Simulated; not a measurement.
# ZnBi2O6: properties of a relaxed candidate

Method: DFT PBE, scalar-relativistic, plane waves, PAW.

## Step 1: The system as given

Symmetry: Fm-3m, No. 225, cubic system. Conventional cell: a = 7.590 Å, b = 7.590 Å, c = 7.590 Å, α = 90.00°, β = 90.00°, γ = 90.00°. Around Zn (site symmetry m-3m) lie 6 O at 1.89 Å. Bi (site symmetry -43m) is surrounded by 12 O at 2.68 Å. Around O (site symmetry 4mm) lie 1 Zn at 1.89 Å and 4 Bi at 2.68 Å.

Structure file:

```xyz
9
Lattice="0.0000 3.7948 3.7948 3.7948 0.0000 3.7948 3.7948 3.7948 0.0000" Properties=species:S:1:pos:R:3 pbc="T T T"
Zn    0.0000    0.0000    0.0000
Bi    1.8974    1.8974    1.8974
Bi    5.6922    5.6922    5.6922
O     1.8861    3.7948    3.7948
O     5.7035    3.7948    3.7948
O     3.7948    1.8861    3.7948
O     3.7948    5.7035    3.7948
O     3.7948    3.7948    1.8861
O     3.7948    3.7948    5.7035
```

It is the end of an earlier relaxation with the same method, from an invented guess; it needn't be the stable form of this composition. At a tolerance of 0.05 Å it has space group Fm-3m (No. 225); it has 12.14 Å³/atom, an uncorrected energy of -0.30 eV/atom over the elements.

## Step 2: Electronic structure at the relaxed geometry

The input, input.yaml:

```yaml
crystal:
  lattice:
    - [0.0, 3.7948167217, 3.7948167217]
    - [3.7948167217, 0.0, 3.7948167217]
    - [3.7948167217, 3.7948167217, 0.0]
  atoms:
    - { symbol: Zn, position: [0.0, 0.0, 0.0] }
    - { symbol: Bi, position: [0.25, 0.25, 0.25] }
    - { symbol: Bi, position: [0.75, 0.75, 0.75] }
    - { symbol: O, position: [0.7514903132, 0.2485096868, 0.2485096868] }
    - { symbol: O, position: [0.2485096868, 0.7514903132, 0.7514903132] }
    - { symbol: O, position: [0.2485096868, 0.7514903132, 0.2485096868] }
    - { symbol: O, position: [0.7514903132, 0.2485096868, 0.7514903132] }
    - { symbol: O, position: [0.2485096868, 0.2485096868, 0.7514903132] }
    - { symbol: O, position: [0.7514903132, 0.7514903132, 0.2485096868] }
basis:
  ecutwfc: 420
kpoints:
  mp_grid: { grid: [8, 8, 8] }
  band_path:
    path:
      - [[0.0, 0.0, 0.0], [0.5, 0.0, 0.5], [0.625, 0.25, 0.625]]
      - [[0.375, 0.375, 0.75], [0.0, 0.0, 0.0], [0.5, 0.5, 0.5], [0.5, 0.25, 0.75], [0.5, 0.0, 0.5]]
    npoints: 14
hamiltonian:
  xc: pbe
scf:
  occupations: { method: gaussian, width: 0.1 }
  n_extra_bands: 22
output:
  forces: true
  stress: true
  eigenvalues: true
  populations: true
  dos: { projected: true, de: 0.02, nscf_kmesh: { grid: [10, 10, 10] } }
  bader: true
  write_density: true
  write_potential: true
  elf: true
  volumetric_format: npy
```

Command:

```sh
> dft run input.yaml --threads 1 --pin off --max-ram 2048MiB --backend cpu --events-out ev --progress --plain --runs-dir out
```

What time and memory should one allow on 1 thread of Arm Neoverse V1, shared host?

About 97 s, with a peak of 0.58 GiB.
